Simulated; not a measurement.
**YNbTl: from a guess to a relaxed structure**

Where does this trial cell of YNbTl go when cell and atoms are let free?

Program: an electronic-structure code. Level of theory: DFT PBE, scalar-relativistic, plane waves, PAW. These are calculated values, not measurements.

## (1) Starting point

The structure is tetragonal, space group P4/mmm (No. 123). The conventional cell has a = 4.045 Å, b = 4.045 Å, c = 5.307 Å, α = 90.00°, β = 90.00°, γ = 90.00°. Y (site symmetry 4/mmm) has 2 Tl at 2.65 Å and 4 Nb at 2.86 Å as nearest neighbours. Around Nb (site symmetry 4/mmm) lie 4 Y at 2.86 Å. Tl (site symmetry 4/mmm) is surrounded by 2 Y at 2.65 Å.

Coordinates:

```cif
data_structure
_symmetry_space_group_name_H-M 'P 1'
_symmetry_Int_Tables_number 1
_cell_length_a 4.0445
_cell_length_b 4.0445
_cell_length_c 5.3073
_cell_angle_alpha 90.000
_cell_angle_beta 90.000
_cell_angle_gamma 90.000
_cell_volume 86.82
loop_
_atom_site_label
_atom_site_type_symbol
_atom_site_fract_x
_atom_site_fract_y
_atom_site_fract_z
_atom_site_occupancy
Y1 Y 0.50000 0.50000 0.00000 1
Nb1 Nb 0.00000 0.00000 0.00000 1
Tl1 Tl 0.50000 0.50000 0.50000 1
```

Recipe of the guess: random cell by space group and Wyckoff sites (P4/mmm, No. 123). Its size is a rough estimate.

## (2) The guess as it stands, on a coarse mesh

The input, input.yaml:

```yaml
crystal:
  lattice:
    - [4.04450355, 0.0, 0.0]
    - [0.0, 4.04450355, 0.0]
    - [0.0, 0.0, 5.30725043]
  atoms:
    - { symbol: "Y", position: [0.5, 0.5, 0.0] }
    - { symbol: Nb, position: [0.0, 0.0, 0.0] }
    - { symbol: Tl, position: [0.5, 0.5, 0.5] }
basis:
  ecutwfc: 420
kpoints:
  mp_grid: { grid: [4, 4, 4] }
hamiltonian:
  xc: pbe
scf:
  occupations: { method: gaussian, width: 0.1 }
  lower_state_search: "off"
output:
  forces: true
  stress: true
  eigenvalues: true
```

Started as:

```bash
$ dft run input.yaml --threads 1 --pin off --max-ram 2560MiB --backend cpu --events-out ev --progress --plain --runs-dir out
```

The log of the run, shortened:

```text
Warning: RAYON_NUM_THREADS=1 ignored (pool sized by the plan → 1); use --threads N
[...]
Pseudopotentials: kind: paw
Pseudopotential: Y, paw, valence charge 11, recommended cutoff 420 eV (normal), Y.paw
Pseudopotential: Nb, paw, valence charge 13, recommended cutoff 420 eV (normal), Nb.paw
Pseudopotential: Tl, paw, valence charge 13, recommended cutoff 420 eV (normal), Tl.paw
Functional definition: PBE
[...]
Crystal: 3 atoms, lattice volume = 86.816 Å³
Basis set: ecut = 420 eV, 1689 PW (Γ), exchange–correlation on 60×60×72 points (8 copies of the dense FFT grid, shifted against one another)
Bands: 23, of which v1, the nominal top of the filled ones, is band 19 counted from 1 (18 counted from 0)
Symmetry: 16 space group operations
Space group: P4/mmm (ITA 123), of the structure as read, at distance tolerance 4.4e-5 Å
k-points: 18 of 64
[...]
SCF iter   1: F=—  HF=-19840.417307 eV  |F-HF|=—  |Δ(HF+E_count)|=         —  Δρ=3.70e-3  dr2=2.77e-2  ethr=1.77e-3  ⟨swp⟩=4.9  Hψ=1807  notcnv=0
[...]
SCF iter   7: F=-19840.411133 eV  HF=-19840.411133 eV  |F-HF|=4.19e-9  |Δ(HF+E_count)|=   1.02e-7  Δρ=3.02e-6  dr2=1.34e-8  ethr=2.70e-10  ⟨swp⟩=5.2  Hψ=1453  notcnv=0
[...]
SCF converged after 7 iterations
Free energy (F): -19840.411133 eV
[...]
E sigma→0 (E₀):  -19840.403502 eV
Entropy (-TS):   -0.015262 eV (-5.087 meV/atom)
Fermi energy:    9.877980 eV
[...]
--- Forces (eV/Å), atoms counted from 1 ---
  atom   1  Y      0.00000000     0.00000000     0.00000000
  atom   2  Nb    -0.00000000     0.00000000     0.00000000
  atom   3  Tl     0.00000000     0.00000000     0.00000000
[...]
--- Stress (GPa, compression-positive) ---
       -1.860842       0.000000       0.000000
        0.000000      -1.860842       0.000000
        0.000000       0.000000      25.285055
  P = ⅓ Tr σ = 7.1878 GPa (71.878 kbar)
--- Band table (eV; the first three rows and the last of 18) ---
  k-point 0: bands = ["-44.9248", "-31.4977", "-21.1614", "-20.9659", "-20.9659", "-11.9085", "-11.5385", "-11.5385", "-1.9871", "-1.5655", "-1.5655", "-1.3131", "-1.1788", "2.6325", "7.4194", "7.5075", "8.6153", "10.1478", "10.1478", "10.4418", "10.9264", "13.4848", "13.4848"]
[...]
```

Run time: 1.8 s. Hardware: 1 thread of Arm Neoverse V2, shared host; peak memory 0.36 GiB.

Read-out: pressure 7.2 GPa, largest force 0.00 eV/Å, gap on this mesh none (metal). A cheap, loose relaxation comes first.

## (3) Coarse relaxation

input.yaml: that of step 2 with these lines changed.

```diff
@@ -22 +22,6 @@
   eigenvalues: true
+relax:
+  adjacent_minimum: "off"
+  f_tol: 0.04
+  max_steps: 70
+  cell: { stress_tol: 0.4 }
```

Started as:

```bash
$ dft run input.yaml --threads 1 --pin off --max-ram 2560MiB --backend cpu --events-out ev --progress --plain --runs-dir out
```

The log of the run:

```text
Warning: RAYON_NUM_THREADS=1 ignored (pool sized by the plan → 1); use --threads N
Engine: dft, aarch64-unknown-linux-gnu
[... 5 set-up lines as earlier in the session ...]
  parameter kappa = 0.804
  parameter beta = 0.06672455060314922
  exchange = pbe_x(kappa = kappa, mu = beta*pi^2/3)
  correlation = pbe_c(beta = beta)
Crystal: 3 atoms, lattice volume = 86.816 Å³
Basis set: ecut = 420 eV, 1689 PW (Γ), exchange–correlation on 60×60×72 points (8 copies of the dense FFT grid, shifted against one another)
Bands: 23, of which v1, the nominal top of the filled ones, is band 19 counted from 1 (18 counted from 0)
[... 2 set-up lines as earlier in the session ...]
k-points: 18 of 64
Non-local potential: Y, projectors of the file, l = 0: 3, l = 1: 2, l = 2: 2, l = 3: 1
Non-local potential: Nb, projectors of the file, l = 0: 3, l = 1: 2, l = 2: 2, l = 3: 1
Non-local potential: Tl, projectors of the file, l = 0: 2, l = 1: 2, l = 2: 2, l = 3: 1
PAW form: soft (Blöchl's): semilocal exchange-correlation on the pseudo side does not see the compensation charge
PAW one-centre angular grid: Y, 590 points (default); XC on 64 Gauss nodes
PAW one-centre angular grid: Nb, 590 points (default); XC on 64 Gauss nodes
PAW one-centre angular grid: Tl, 590 points (default); XC on 64 Gauss nodes
Initial density: superposition of atomic densities (neutral atoms: chi_scale 0, normalization atom), corrected by the library's trained network
Initial wavefunctions: pseudopotential atomic-orbital guess
Functional: x = pbe(κ = 0.804, μ = 0.2195149727645171), c = pbe(β = 0.06672455060314922)
SCF iter   1: F=—  HF=-19840.417307 eV  |F-HF|=—  |Δ(HF+E_count)|=         —  Δρ=3.70e-3  dr2=2.77e-2  ethr=1.77e-3  ⟨swp⟩=4.9  Hψ=1807  notcnv=0
preconditioner: auto → Kerker (q_TF=auto, 2.367 Å⁻¹)  [metal: Δε(μ)=0.094 eV  Ē_g=7.977 eV  σ=0.100 eV  W_gap=0.47  n_scr=18 (ndim 8)  ℏωp=18.3 eV  f_vac=0.000  D(μ)=2.66/eV (n_scr^D=18)]
SCF iter   2: F=—  HF=-19840.413377 eV  |F-HF|=—  |Δ(HF+E_count)|=   3.93e-3  Δρ=2.04e-3  dr2=1.03e-2  ethr=7.48e-5  ⟨swp⟩=1.2  Hψ=573  notcnv=0
SCF iter   3: F=—  HF=-19840.411197 eV  |F-HF|=—  |Δ(HF+E_count)|=   2.18e-3  Δρ=4.07e-4  dr2=4.34e-4  ethr=2.77e-5  ⟨swp⟩=2.1  Hψ=552  notcnv=0
SCF iter   4: F=—  HF=-19840.411101 eV  |F-HF|=—  |Δ(HF+E_count)|=   9.64e-5  Δρ=1.32e-4  dr2=2.02e-5  ethr=1.17e-6  ⟨swp⟩=2.0  Hψ=523  notcnv=0
SCF iter   5: F=—  HF=-19840.411132 eV  |F-HF|=—  |Δ(HF+E_count)|=   3.13e-5  Δρ=3.98e-5  dr2=1.68e-6  ethr=5.46e-8  ⟨swp⟩=2.1  Hψ=577  notcnv=0
SCF iter   6: F=—  HF=-19840.411133 eV  |F-HF|=—  |Δ(HF+E_count)|=   7.24e-7  Δρ=1.06e-5  dr2=1.44e-7  ethr=4.54e-9  ⟨swp⟩=2.2  Hψ=542  notcnv=0
SCF iter   7: F=-19840.411133 eV  HF=-19840.411133 eV  |F-HF|=4.17e-9  |Δ(HF+E_count)|=   1.02e-7  Δρ=3.02e-6  dr2=1.34e-8  ethr=2.70e-10  ⟨swp⟩=5.2  Hψ=1454  notcnv=0
SCF 1 converged in 7 iterations: F = -19840.411133 eV  dr2 = 1.34e-8
relax step   1: F+E_penalty+E_count = -19840.41113283 eV  Δ(F+E_penalty+E_count) = +0.000e0 eV  max|allowed force component| = 2.669e-29 eV/Å  Δτ_max = 0.0000 Å  P = +7.188 GPa  Ω = 86.816 Å³  (7 SCF iters, dr2 threshold 1.00e-7 eV, accepted)
Crystal: 3 atoms, lattice volume = 90.345 Å³
Basis set: ecut = 420 eV, 1771 PW (Γ), exchange–correlation on 60×60×72 points (8 copies of the dense FFT grid, shifted against one another)
Initial density: handed on by an earlier stage of this run
Initial wavefunctions: those handed on with the density
iter 1 solved again at ethr=1.08e-4 eV; its pass at ethr=3.10e-3 eV (dr2=3.99e-2 eV) is discarded
SCF iter   1: F=—  HF=-19840.935568 eV  |F-HF|=—  |Δ(HF+E_count)|=         —  Δρ=4.52e-3  dr2=4.07e-2  ethr=1.08e-4  ⟨swp⟩=1.1  Hψ=2369  notcnv=0
preconditioner: auto → Resta (q_TF=auto, 2.351 Å⁻¹)  ε∞=6.3  [insulator: Δε(μ)=0.158 eV  Ē_g=7.802 eV  σ=0.100 eV  W_gap=0.69  n_scr=20 (ndim 8)  ℏωp=17.9 eV  f_vac=0.001  D(μ)=2.54/eV (n_scr^D=18)  ε∞_Penn≈6.3]
SCF iter   2: F=—  HF=-19840.929844 eV  |F-HF|=—  |Δ(HF+E_count)|=   5.72e-3  Δρ=2.22e-3  dr2=8.70e-3  ethr=1.08e-4  ⟨swp⟩=1.7  Hψ=440  notcnv=0
SCF iter   3: F=—  HF=-19840.928598 eV  |F-HF|=—  |Δ(HF+E_count)|=   1.25e-3  Δρ=4.20e-4  dr2=1.72e-4  ethr=2.35e-5  ⟨swp⟩=2.1  Hψ=490  notcnv=0
SCF iter   4: F=—  HF=-19840.928707 eV  |F-HF|=—  |Δ(HF+E_count)|=   1.10e-4  Δρ=1.03e-4  dr2=1.27e-5  ethr=4.64e-7  ⟨swp⟩=2.1  Hψ=651  notcnv=0
SCF iter   5: F=—  HF=-19840.928713 eV  |F-HF|=—  |Δ(HF+E_count)|=   5.18e-6  Δρ=3.27e-5  dr2=1.42e-6  ethr=3.45e-8  ⟨swp⟩=2.0  Hψ=588  notcnv=0
SCF iter   6: F=-19840.928713 eV  HF=-19840.928713 eV  |F-HF|=7.73e-8  |Δ(HF+E_count)|=   2.89e-7  Δρ=9.59e-6  dr2=1.28e-7  ethr=8.11e-10  ⟨swp⟩=5.2  Hψ=1748  notcnv=0
SCF 2 converged in 6 iterations: F = -19840.928713 eV  dr2 = 1.28e-7
relax step   2: F+E_penalty+E_count = -19840.92871294 eV  Δ(F+E_penalty+E_count) = -5.176e-1 eV  max|allowed force component| = 4.076e-30 eV/Å  Δτ_max = 0.0000 Å  P = +3.894 GPa  Ω = 90.345 Å³  energy of the carried Pulay correction = -5.918e-4 eV  (6 SCF iters, dr2 threshold 3.00e-7 eV, accepted)
Crystal: 3 atoms, lattice volume = 93.191 Å³
Basis set: ecut = 420 eV, 1835 PW (Γ), exchange–correlation on 60×60×72 points (8 copies of the dense FFT grid, shifted against one another)
iter 1 solved again at ethr=1.13e-4 eV; its pass at ethr=3.10e-3 eV (dr2=4.19e-2 eV) is discarded
SCF iter   1: F=—  HF=-19841.210039 eV  |F-HF|=—  |Δ(HF+E_count)|=         —  Δρ=4.35e-3  dr2=4.32e-2  ethr=1.13e-4  ⟨swp⟩=1.0  Hψ=2290  notcnv=0
preconditioner: auto → Kerker (q_TF=auto, 2.339 Å⁻¹)  [metal: Δε(μ)=0.074 eV  Ē_g=7.752 eV  σ=0.100 eV  W_gap=0.35  n_scr=20 (ndim 8)  ℏωp=17.6 eV  f_vac=0.004  D(μ)=3.50/eV (n_scr^D=28)]
SCF iter   2: F=—  HF=-19841.205713 eV  |F-HF|=—  |Δ(HF+E_count)|=   4.33e-3  Δρ=2.42e-3  dr2=1.30e-2  ethr=1.13e-4  ⟨swp⟩=1.2  Hψ=417  notcnv=0
SCF iter   3: F=—  HF=-19841.203953 eV  |F-HF|=—  |Δ(HF+E_count)|=   1.76e-3  Δρ=4.14e-4  dr2=2.46e-4  ethr=3.51e-5  ⟨swp⟩=1.9  Hψ=468  notcnv=0
SCF iter   4: F=—  HF=-19841.203927 eV  |F-HF|=—  |Δ(HF+E_count)|=   2.64e-5  Δρ=1.16e-4  dr2=1.81e-5  ethr=6.65e-7  ⟨swp⟩=2.1  Hψ=653  notcnv=0
SCF iter   5: F=—  HF=-19841.203932 eV  |F-HF|=—  |Δ(HF+E_count)|=   5.72e-6  Δρ=3.91e-5  dr2=2.61e-6  ethr=4.88e-8  ⟨swp⟩=2.0  Hψ=578  notcnv=0
SCF iter   6: F=—  HF=-19841.203933 eV  |F-HF|=—  |Δ(HF+E_count)|=   6.27e-7  Δρ=1.33e-5  dr2=3.66e-7  ethr=7.06e-9  ⟨swp⟩=2.6  Hψ=651  notcnv=0
SCF iter   7: F=-19841.203933 eV  HF=-19841.203933 eV  |F-HF|=1.19e-8  |Δ(HF+E_count)|=   1.51e-7  Δρ=5.05e-6  dr2=5.73e-8  ethr=8.11e-10  ⟨swp⟩=4.6  Hψ=1384  notcnv=0
SCF 3 converged in 7 iterations: F = -19841.203933 eV  dr2 = 5.73e-8
relax step   3: F+E_penalty+E_count = -19841.20393325 eV  Δ(F+E_penalty+E_count) = -2.752e-1 eV  max|allowed force component| = 6.311e-30 eV/Å  Δτ_max = 0.0000 Å  P = +2.079 GPa  Ω = 93.191 Å³  energy of the carried Pulay correction = -1.073e-3 eV  (7 SCF iters, dr2 threshold 3.00e-7 eV, accepted)
Crystal: 3 atoms, lattice volume = 97.556 Å³
Basis set: ecut = 420 eV, 1901 PW (Γ), exchange–correlation on 60×60×72 points (8 copies of the dense FFT grid, shifted against one another)
iter 1 solved again at ethr=1.21e-4 eV; its pass at ethr=3.10e-3 eV (dr2=4.49e-2 eV) is discarded
SCF iter   1: F=—  HF=-19841.316470 eV  |F-HF|=—  |Δ(HF+E_count)|=         —  Δρ=4.30e-3  dr2=4.52e-2  ethr=1.21e-4  ⟨swp⟩=1.0  Hψ=2277  notcnv=0
preconditioner: auto → Kerker (q_TF=auto, 2.321 Å⁻¹)  [metal: Δε(μ)=0.046 eV  Ē_g=7.747 eV  σ=0.100 eV  W_gap=0.25  n_scr=20 (ndim 8)  ℏωp=17.2 eV  f_vac=0.009  D(μ)=4.42/eV (n_scr^D=36)]
SCF iter   2: F=—  HF=-19841.310881 eV  |F-HF|=—  |Δ(HF+E_count)|=   5.59e-3  Δρ=2.34e-3  dr2=1.31e-2  ethr=1.21e-4  ⟨swp⟩=1.4  Hψ=422  notcnv=0
SCF iter   3: F=—  HF=-19841.308585 eV  |F-HF|=—  |Δ(HF+E_count)|=   2.30e-3  Δρ=4.65e-4  dr2=3.64e-4  ethr=3.53e-5  ⟨swp⟩=2.0  Hψ=486  notcnv=0
SCF iter   4: F=—  HF=-19841.308586 eV  |F-HF|=—  |Δ(HF+E_count)|=   9.32e-7  Δρ=1.20e-4  dr2=2.30e-5  ethr=9.83e-7  ⟨swp⟩=2.2  Hψ=631  notcnv=0
SCF iter   5: F=—  HF=-19841.308329 eV  |F-HF|=—  |Δ(HF+E_count)|=   2.57e-4  Δρ=4.46e-5  dr2=4.88e-6  ethr=6.22e-8  ⟨swp⟩=2.3  Hψ=569  notcnv=0
SCF iter   6: F=—  HF=-19841.308330 eV  |F-HF|=—  |Δ(HF+E_count)|=   1.30e-6  Δρ=1.73e-5  dr2=6.75e-7  ethr=1.32e-8  ⟨swp⟩=1.9  Hψ=480  notcnv=0
SCF iter   7: F=-19841.308331 eV  HF=-19841.308331 eV  |F-HF|=2.01e-8  |Δ(HF+E_count)|=   3.26e-7  Δρ=5.73e-6  dr2=6.11e-8  ethr=8.11e-10  ⟨swp⟩=4.7  Hψ=1483  notcnv=0
SCF 4 converged in 7 iterations: F = -19841.308331 eV  dr2 = 6.11e-8
relax step   4: F+E_penalty+E_count = -19841.30833056 eV  Δ(F+E_penalty+E_count) = -1.044e-1 eV  max|allowed force component| = 5.088e-28 eV/Å  Δτ_max = 0.0000 Å  P = +0.315 GPa  Ω = 97.556 Å³  energy of the carried Pulay correction = -1.714e-3 eV  (7 SCF iters, dr2 threshold 3.00e-7 eV, accepted)
Crystal: 3 atoms, lattice volume = 98.819 Å³
Basis set: ecut = 420 eV, 1941 PW (Γ), exchange–correlation on 60×60×72 points (8 copies of the dense FFT grid, shifted against one another)
iter 1 solved again at ethr=1.19e-5 eV; its pass at ethr=3.10e-3 eV (dr2=4.39e-3 eV) is discarded
SCF iter   1: F=—  HF=-19841.316656 eV  |F-HF|=—  |Δ(HF+E_count)|=         —  Δρ=1.43e-3  dr2=5.00e-3  ethr=1.19e-5  ⟨swp⟩=2.2  Hψ=2385  notcnv=0
preconditioner: auto → Kerker (q_TF=auto, 2.316 Å⁻¹)  [metal: Δε(μ)=0.013 eV  Ē_g=7.724 eV  σ=0.100 eV  W_gap=0.07  n_scr=20 (ndim 8)  ℏωp=17.1 eV  f_vac=0.009  D(μ)=4.78/eV (n_scr^D=36)]
SCF iter   2: F=—  HF=-19841.316081 eV  |F-HF|=—  |Δ(HF+E_count)|=   5.75e-4  Δρ=7.91e-4  dr2=1.47e-3  ethr=1.19e-5  ⟨swp⟩=1.5  Hψ=426  notcnv=0
SCF iter   3: F=—  HF=-19841.315837 eV  |F-HF|=—  |Δ(HF+E_count)|=   2.43e-4  Δρ=1.50e-4  dr2=4.10e-5  ethr=3.98e-6  ⟨swp⟩=2.0  Hψ=475  notcnv=0
SCF iter   4: F=—  HF=-19841.315527 eV  |F-HF|=—  |Δ(HF+E_count)|=   3.10e-4  Δρ=3.94e-5  dr2=2.42e-6  ethr=1.11e-7  ⟨swp⟩=2.2  Hψ=595  notcnv=0
SCF iter   5: F=—  HF=-19841.315528 eV  |F-HF|=—  |Δ(HF+E_count)|=   5.45e-7  Δρ=1.30e-5  dr2=4.00e-7  ethr=6.54e-9  ⟨swp⟩=2.3  Hψ=592  notcnv=0
SCF iter   6: F=-19841.315528 eV  HF=-19841.315528 eV  |F-HF|=1.65e-8  |Δ(HF+E_count)|=   8.79e-8  Δρ=5.03e-6  dr2=5.89e-8  ethr=8.11e-10  ⟨swp⟩=4.1  Hψ=1286  notcnv=0
SCF 5 converged in 6 iterations: F = -19841.315528 eV  dr2 = 5.89e-8
relax step   5: F+E_penalty+E_count = -19841.31552784 eV  Δ(F+E_penalty+E_count) = -7.197e-3 eV  max|allowed force component| = 4.339e-30 eV/Å  Δτ_max = 0.0000 Å  P = -0.040 GPa  Ω = 98.819 Å³  energy of the carried Pulay correction = -1.903e-3 eV  (6 SCF iters, dr2 threshold 3.00e-7 eV, accepted)
Basis set: ecut = 420 eV, 1941 PW (Γ), exchange–correlation on 54×54×90 points (8 copies of the dense FFT grid, shifted against one another)
Initial wavefunctions: pseudopotential atomic-orbital guess (no wavefunctions were taken with the density)
iter 1 solved again at ethr=5.03e-8 eV; its pass at ethr=3.10e-3 eV (dr2=1.86e-5 eV) is discarded
SCF iter   1: F=—  HF=-19841.320057 eV  |F-HF|=—  |Δ(HF+E_count)|=         —  Δρ=1.77e-4  dr2=5.64e-6  ethr=5.03e-8  ⟨swp⟩=3.2  Hψ=2873  notcnv=0
preconditioner: auto → Kerker (q_TF=auto, 2.316 Å⁻¹)  [metal: Δε(μ)=0.013 eV  Ē_g=7.716 eV  σ=0.100 eV  W_gap=0.08  n_scr=20 (ndim 8)  ℏωp=17.1 eV  f_vac=0.009  D(μ)=4.75/eV (n_scr^D=36)]
SCF iter   2: F=—  HF=-19841.320103 eV  |F-HF|=—  |Δ(HF+E_count)|=   4.68e-5  Δρ=9.14e-5  dr2=1.31e-6  ethr=1.52e-8  ⟨swp⟩=2.0  Hψ=576  notcnv=0
SCF iter   3: F=—  HF=-19841.320119 eV  |F-HF|=—  |Δ(HF+E_count)|=   1.55e-5  Δρ=1.18e-5  dr2=7.00e-8  ethr=3.55e-9  ⟨swp⟩=2.0  Hψ=711  notcnv=0
SCF iter   4: F=—  HF=-19841.320119 eV  |F-HF|=—  |Δ(HF+E_count)|=   1.40e-7  Δρ=1.79e-6  dr2=9.21e-9  ethr=1.89e-10  ⟨swp⟩=2.0  Hψ=705  notcnv=0
SCF iter   5: F=—  HF=-19841.320119 eV  |F-HF|=—  |Δ(HF+E_count)|=   2.72e-9  Δρ=8.72e-7  dr2=2.07e-9  ethr=2.49e-11  ⟨swp⟩=1.8  Hψ=472  notcnv=0
SCF iter   6: F=-19841.320119 eV  HF=-19841.320119 eV  |F-HF|=1.09e-11  |Δ(HF+E_count)|=  8.66e-10  Δρ=2.17e-7  dr2=1.19e-10  ethr=5.19e-12  ⟨swp⟩=4.1  Hψ=1263  notcnv=0
SCF 6 converged in 6 iterations: F = -19841.320119 eV  dr2 = 1.19e-10
relax step   6: F+E_penalty+E_count = -19841.32011907 eV  Δ(F+E_penalty+E_count) = -4.591e-3 eV  max|allowed force component| = 1.579e-29 eV/Å  Δτ_max = 0.0000 Å  P = +0.045 GPa  Ω = 98.819 Å³  stress off target by 2.53e-1 GPa  SCF on the basis re-selected at this cell (its energy is not comparable with the rows above)  (6 SCF iters)
basis re-selected at this cell: Δ(F+E_penalty+E_count) = -4.591e-3 eV, ΔP = +0.085 GPa vs the last step (what re-selecting the basis moved, of the pressure what is left beyond the Pulay correction that the steps carried, after the strain that the cell walked since its last selection, with what the two solves' SCF thresholds leave and, on support functions, any second-order correction that the steps lacked; it is no measure of the basis error at this ecutwfc). The dense FFT grid was sized anew with the basis: this SCF ran on 27×27×45 points, the steps before it on 30×30×36, so part of this shift can come from that change (see relax.cell in the input reference). This SCF's stress stands 2.53e-1 GPa from its target on what of the cell is left free (relax.cell.stress_tol is 4.00e-1 GPa) and its largest allowed force component is 1.58e-29 eV/Å (relax.f_tol is 4.00e-2 eV/Å): within both
SCF converged after 6 iterations
Free energy (F): -19841.320119 eV
Harris-Foulkes:  -19841.320119 eV  (|F-HF|=1.09e-11)
Internal energy: -19841.296362 eV  (E = F + TS)
E sigma→0 (E₀):  -19841.308241 eV
Entropy (-TS):   -0.023757 eV (-7.919 meV/atom)
Fermi energy:    8.426491 eV
--- Per-component energies (eV) ---
  E_band       = -331.698171
  E_kinetic    = 1032.841165
  E_local      = -2995.839308  (includes V_loc(G=0)·N_el)
  E_nonlocal   = 491.872269
  E_hartree    = 1062.191423
  E_xc         = -576.694817
  E_vxc        = -550.277626  (∫ρ·V_xc dr)
  E_paw        = -16063.897484  (= ΣΔE_a)
  E_vpaw       = -434.677816  (= ΣTr[D̂ρ^β])
  E_aug_tail   = 0.000044  (compensation charges beyond the density's cutoff)
  E_ewald      = -2791.769652
  E_smearing   = -0.023757  (= −TS)
  E_closure    = -0.000000  (closes the sum)
  Σ components = -19841.320119   (vs F -19841.320119, Δ=0.00e0)
--- Forces (eV/Å), atoms counted from 1 ---
  atom   1  Y     -0.00000000    -0.00000000     0.00000000
  atom   2  Nb    -0.00000000     0.00000000     0.00000000
  atom   3  Tl     0.00000000     0.00000000     0.00000000
  max |Σ_I F_I| component: 9.44e-30 eV/Å
--- Stress (GPa, compression-positive) ---
       -0.058982       0.000000       0.000000
        0.000000      -0.058982       0.000000
        0.000000       0.000000       0.253316
  P = ⅓ Tr σ = 0.0451 GPa (0.451 kbar)
--- Band table (eV; the first three rows and the last of 18) ---
  k-point 0: bands = ["-46.4262", "-33.1643", "-22.6630", "-22.4874", "-22.4874", "-13.3351", "-13.1942", "-13.1942", "-3.0498", "-2.9145", "-2.8513", "-2.8513", "-2.7598", "1.4611", "5.6232", "5.8299", "6.9764", "7.8425", "8.5313", "8.5313", "9.2063", "12.4168", "12.4168"]
  k-point 1: bands = ["-46.4262", "-33.1642", "-22.6630", "-22.4874", "-22.4874", "-13.3434", "-13.1944", "-13.1944", "-3.0114", "-2.9143", "-2.8474", "-2.8474", "-2.7597", "1.6575", "5.2018", "5.8290", "6.9755", "7.4449", "8.4219", "8.4219", "9.9128", "12.4195", "12.4195"]
  k-point 2: bands = ["-46.4262", "-33.1641", "-22.6630", "-22.4874", "-22.4874", "-13.3518", "-13.1946", "-13.1946", "-2.9734", "-2.9141", "-2.8436", "-2.8436", "-2.7596", "1.9073", "4.7158", "5.8282", "6.9747", "7.2572", "8.3215", "8.3215", "10.6006", "11.9213", "12.4129"]
  k-point 17: bands = ["-46.4224", "-33.1575", "-22.6561", "-22.5335", "-22.5335", "-13.3336", "-13.2576", "-13.2576", "-2.9062", "-2.8916", "-2.8916", "-2.8589", "-2.7018", "3.8378", "6.5863", "6.5863", "7.3306", "7.6703", "8.7572", "9.1799", "10.0451", "10.4143", "10.4143"]
--- Relaxed structure (5 steps of the walk, 5 accepted, 1 SCFs on fresh bases) ---
  F+E_penalty+E_count = -19841.32011907 eV   max|allowed force component| = 1.579e-29 eV/Å   (the final SCF, on the basis selected at the relaxed cell)
  cell:  # Å, volume = 98.8186 Å³
    - [3.996634995352716, 1.0774863871066686e-33, 0.0]
    - [1.0774863871066686e-33, 3.996634995352716, 0.0]
    - [0.0, 0.0, 6.18656795731993]
  atoms:
    - { symbol: Y, position: [0.5, 0.5, 0.0] }
    - { symbol: Nb, position: [-3.0710955786006474e-37, -2.906399602414136e-38, 0.0] }
    - { symbol: Tl, position: [0.5, 0.5, 0.5] }
```

Run time: 12 s. Hardware: 1 thread of Arm Neoverse V2, shared host; peak memory 0.38 GiB.

Relaxation path:

| step | energy from step 1 (eV/cell) | largest force component (eV/Å) | pressure (GPa) | volume (Å³) |
| --- | --- | --- | --- | --- |
| 1 | 0.0000 | 0.0000 | 7.19 | 86.82 |
| 2 | -0.5176 | 0.0000 | 3.89 | 90.35 |
| 3 | -0.7928 | 0.0000 | 2.08 | 93.19 |
| 4 | -0.8972 | 0.0000 | 0.31 | 97.56 |
| 5 | -0.9044 | 0.0000 | -0.04 | 98.82 |
| 6 | -0.9090 | 0.0000 | 0.05 | 98.82 |

Step 1 is the start. Step 6 repeats the geometry before it on a plane-wave basis chosen anew for that cell, so its energy need not be comparable with the rows above.

|  | before | after | change |
| --- | --- | --- | --- |
| a (Å) | 4.045 | 3.997 | -1.2 % |
| b (Å) | 4.045 | 3.997 | -1.2 % |
| c (Å) | 5.307 | 6.187 | +16.6 % |
| volume (Å³/atom) | 28.94 | 32.94 | +13.8 % |
| shortest distance (Å) | 2.654 | 2.826 | +6.5 % |
| space group (0.01 Å) | P4/mmm | P4/mmm | same |

Forces and stress were held to the start's 16 operations: a distortion of lower symmetry was not tested.

[end of part 1 of 2]
